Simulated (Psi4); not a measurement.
**InHBr (SMILES [Br][InH]) at UPBE0/def2-TZVP (core potential, ints tolerance 1e-12, sweep point 6)**

What is the vertical doublet–quartet gap of InHBr at UPBE0/def2-TZVP (core potential, ints tolerance 1e-12, sweep point 6)? Input form: a Python script.

The results are computed with Psi4 1.11.

4 further runs of the same task are left out: 4 set aside as unsound or not needed.

**1. The system as given**

InHBr has 3 atoms, charge 0, and is taken as a doublet. As SMILES, `[Br][InH]`. The shape is that of a PBE0-D4/def2-TZVP optimisation.

Bond lengths: Br1–In2 2.511 Å, In2–H3 1.772 Å. Angles: Br1–In2–H3 115.9°.

**2. A single-point energy at UPBE0/def2-TZVP (core potential, ints tolerance 1e-12, sweep point 6)**

brhin.py reads:

```python
import psi4

psi4.set_memory('1600 MB')
psi4.set_num_threads(1)
psi4.set_output_file('run.log', False)

mol = psi4.geometry("""
0 2
Br     1.752400    -0.309300     0.917000
In    -0.424600    -0.617800    -0.295300
H     -1.338700     0.862200    -0.635000
symmetry c1
""")

psi4.set_options({
    'basis': 'def2-TZVP',
    'reference': 'uks',
    'puream': True,
    'scf_type': 'direct',
    'dft_radial_points': 99,
    'dft_spherical_points': 590,
    'ints_tolerance': 1e-12,
    'maxiter': 150,
})

energy_value, wavefunction = psi4.energy("pbe0", molecule=mol, return_wfn=True)
print('E =', round(energy_value, 9))
for k, v in sorted(psi4.core.scalar_variables().items()):
    print(f'{k:45s} {v:18.10f}')
```

On the command line:

```
python brhin.py
```

run.log:

```text
[...]
    !!!  WARNING: ECP capability is in beta. Please check occupations closely.  !!!
[...]
  Running in c1 symmetry.
[...]
  Nuclear repulsion =  166.249835763362228
[...]
  Multiplicity = 2
[...]
  Nalpha       = 29
  Nbeta        = 28
[...]
    Number of basis functions: 104
[...]
   @DF-UKS iter   1: -2764.16472954408891   -1.94848e+00   1.53949e-02 ADIIS/DIIS
[...]
   @UKS iter  11: -2764.61441424374470   -3.84894e-08   3.28177e-07 DIIS
[...]
   @S^2 Observed:                7.566000856E-01
[...]
    Orbital Energies [Eh]
    ---------------------
    Alpha Occupied:
       1A   -483.235066     2A    -62.635275     3A    -56.407831
       4A    -56.406124     5A    -56.405947     6A     -8.754307
       7A     -6.561582     8A     -6.556389     9A     -6.555781
      10A     -4.739944    11A     -3.138184    12A     -3.132348
      13A     -3.128977    14A     -2.647658    15A     -2.646321
      16A     -2.645806    17A     -2.641754    18A     -2.641737
      19A     -0.816368    20A     -0.807349    21A     -0.805827
      22A     -0.803070    23A     -0.800812    24A     -0.750686
      25A     -0.439508    26A     -0.340507    27A     -0.302231
      28A     -0.300946    29A     -0.229761
    Alpha Virtual:
[...]
  @UKS Final Energy: -2764.61441424374470
   => Energetics <=
    Nuclear Repulsion Energy =            166.2498357633622277
    One-Electron Energy =               -4250.4638472854649081
    Two-Electron Energy =                1401.2935970655810252
    DFT Exchange-Correlation Energy =     -81.6939997872230492
    Empirical Dispersion Energy =           0.0000000000000000
    VV10 Nonlocal Energy =                  0.0000000000000000
    Total Energy =                      -2764.6144142437451592
[...]
 Multipole Moments:
 ------------------------------------------------------------------------------------
     Multipole            Electronic (a.u.)      Nuclear  (a.u.)        Total (a.u.)
 ------------------------------------------------------------------------------------
 L = 1.  Multiply by 2.5417464519 to convert [e a0] to [Debye]
 Dipole X            :        -55.8378507           54.7982429           -1.0396078
 Dipole Y            :         -9.2236093            8.9543509           -0.2692584
 Dipole Z            :          0.0000010            0.0000000            0.0000010
 Magnitude           :                                                    1.0739108
[...]
```

Standard output:

```text
E = -2764.614414244
CURRENT ENERGY                                  -2764.6144142437
CURRENT REFERENCE ENERGY                        -2764.6144142437
DD SOLVATION ENERGY                                 0.0000000000
DFT FUNCTIONAL TOTAL ENERGY                     -2764.6144142437
DFT TOTAL ENERGY                                -2764.6144142437
DFT VV10 ENERGY                                     0.0000000000
DFT XC ENERGY                                     -81.6939997872
GRID ELECTRONS ALPHA                               28.9999997111
GRID ELECTRONS BETA                                27.9999997192
GRID ELECTRONS TOTAL                               56.9999994303
NUCLEAR REPULSION ENERGY                          166.2498357634
ONE-ELECTRON ENERGY                             -4250.4638472855
PCM POLARIZATION ENERGY                             0.0000000000
PE ENERGY                                           0.0000000000
SCF ITERATION ENERGY                            -2764.6144142437
SCF ITERATIONS                                     11.0000000000
SCF TOTAL ENERGY                                -2764.6144142437
TWO-ELECTRON ENERGY                              1401.2935970656
XC GRID RADIAL POINTS                              99.0000000000
XC GRID SPHERICAL POINTS                          590.0000000000
XC GRID TOTAL POINTS                           167392.0000000000
```

Run time: 8.7 s. Hardware: 1 thread of AMD EPYC 9R45 (Zen 5), shared host; peak memory 0.66 GiB.

**3. The quartet**

run.py reads:

```python
import psi4

psi4.set_memory(1600000000)
psi4.set_num_threads(1)
psi4.core.set_output_file('brhin.out', False)

mol = psi4.geometry("""
0 4
Br     1.752400    -0.309300     0.917000
In    -0.424600    -0.617800    -0.295300
H     -1.338700     0.862200    -0.635000
symmetry c1
""")

psi4.set_options({
    'basis': 'def2-TZVP',
    'reference': 'uks',
    'puream': True,
    'scf_type': 'direct',
    'dft_radial_points': 99,
    'dft_spherical_points': 590,
    'ints_tolerance': 1e-12,
    'maxiter': 150,
})

energy_value, wavefunction = psi4.energy("pbe0", molecule=mol, return_wfn=True)
print(f'pbe0 energy: {energy_value:.10f} Eh')
for k, v in sorted(psi4.core.scalar_variables().items()):
    print(f'{k:45s} {v:18.10f}')
```

On the command line:

```
python run.py
```

brhin.out:

```text
[...]
    !!!  WARNING: ECP capability is in beta. Please check occupations closely.  !!!
[...]
  Running in c1 symmetry.
[...]
  Nuclear repulsion =  166.249835763362228
[...]
  Multiplicity = 4
[...]
  Nalpha       = 30
  Nbeta        = 27
[...]
    Number of basis functions: 104
[...]
   @DF-UKS iter   1: -2764.03451862525662   -1.81827e+00   1.44777e-02 ADIIS/DIIS
[...]
   @UKS iter  18: -2764.44359050260391   -3.29032e-08   4.65886e-07 DIIS
[...]
   @S^2 Observed:                3.763546441E+00
[...]
    Orbital Energies [Eh]
    ---------------------
    Alpha Occupied:
       1A   -483.311749     2A    -62.710916     3A    -56.486272
       4A    -56.481378     5A    -56.480542     6A     -8.830468
       7A     -6.644434     8A     -6.630478     9A     -6.627886
      10A     -4.727503    11A     -3.123564    12A     -3.121943
      13A     -3.115983    14A     -2.728427    15A     -2.725621
      16A     -2.723503    17A     -2.713122    18A     -2.713038
      19A     -0.851065    20A     -0.801440    21A     -0.790829
      22A     -0.789459    23A     -0.786801    24A     -0.783110
      25A     -0.477939    26A     -0.398683    27A     -0.375831
      28A     -0.359219    29A     -0.246248    30A     -0.142096
    Alpha Virtual:
[...]
  @UKS Final Energy: -2764.44359050260391
   => Energetics <=
    Nuclear Repulsion Energy =            166.2498357633622277
    One-Electron Energy =               -4248.0369915611054239
    Two-Electron Energy =                1398.9948019222640596
    DFT Exchange-Correlation Energy =     -81.6512366271243337
    Empirical Dispersion Energy =           0.0000000000000000
    VV10 Nonlocal Energy =                  0.0000000000000000
    Total Energy =                      -2764.4435905026039109
[...]
 Multipole Moments:
 ------------------------------------------------------------------------------------
     Multipole            Electronic (a.u.)      Nuclear  (a.u.)        Total (a.u.)
 ------------------------------------------------------------------------------------
 L = 1.  Multiply by 2.5417464519 to convert [e a0] to [Debye]
 Dipole X            :        -54.6137064           54.7982429            0.1845365
 Dipole Y            :         -8.8381583            8.9543509            0.1161926
 Dipole Z            :          0.0005797            0.0000000            0.0005797
 Magnitude           :                                                    0.2180706
[...]
```

Standard output:

```text
pbe0 energy: -2764.4435905026 Eh
CURRENT ENERGY                                  -2764.4435905026
CURRENT REFERENCE ENERGY                        -2764.4435905026
DD SOLVATION ENERGY                                 0.0000000000
DFT FUNCTIONAL TOTAL ENERGY                     -2764.4435905026
DFT TOTAL ENERGY                                -2764.4435905026
DFT VV10 ENERGY                                     0.0000000000
DFT XC ENERGY                                     -81.6512366271
GRID ELECTRONS ALPHA                               29.9999997910
GRID ELECTRONS BETA                                26.9999997337
GRID ELECTRONS TOTAL                               56.9999995247
NUCLEAR REPULSION ENERGY                          166.2498357634
ONE-ELECTRON ENERGY                             -4248.0369915611
PCM POLARIZATION ENERGY                             0.0000000000
PE ENERGY                                           0.0000000000
SCF ITERATION ENERGY                            -2764.4435905026
SCF ITERATIONS                                     18.0000000000
SCF TOTAL ENERGY                                -2764.4435905026
TWO-ELECTRON ENERGY                              1398.9948019223
XC GRID RADIAL POINTS                              99.0000000000
XC GRID SPHERICAL POINTS                          590.0000000000
XC GRID TOTAL POINTS                           167392.0000000000
```

Run time: 12 s. Hardware: 1 thread of AMD EPYC 9R45 (Zen 5), shared host; peak memory 0.66 GiB.

**4. Summary of results**

At UPBE0/def2-TZVP (core potential, ints tolerance 1e-12, sweep point 6):

| quantity | value |
| --- | --- |
| doublet: total energy | -2764.61441 Eh |
| doublet: dipole moment | 2.73 D |
| doublet: HOMO energy (highest over α and β) | -6.25 eV |
| doublet: LUMO energy (lowest over α and β) | -3.45 eV |
| doublet: ⟨S²⟩ | 0.757 |
| quartet: total energy | -2764.44359 Eh |
| quartet: dipole moment | 0.55 D |
| quartet: HOMO energy (highest over α and β) | -3.87 eV |
| quartet: ⟨S²⟩ | 3.764 |
| vertical energy of the quartet above the doublet | 4.648 eV |

What this shows: At this shape the quartet lies 4.65 eV (448 kJ/mol) above the doublet.
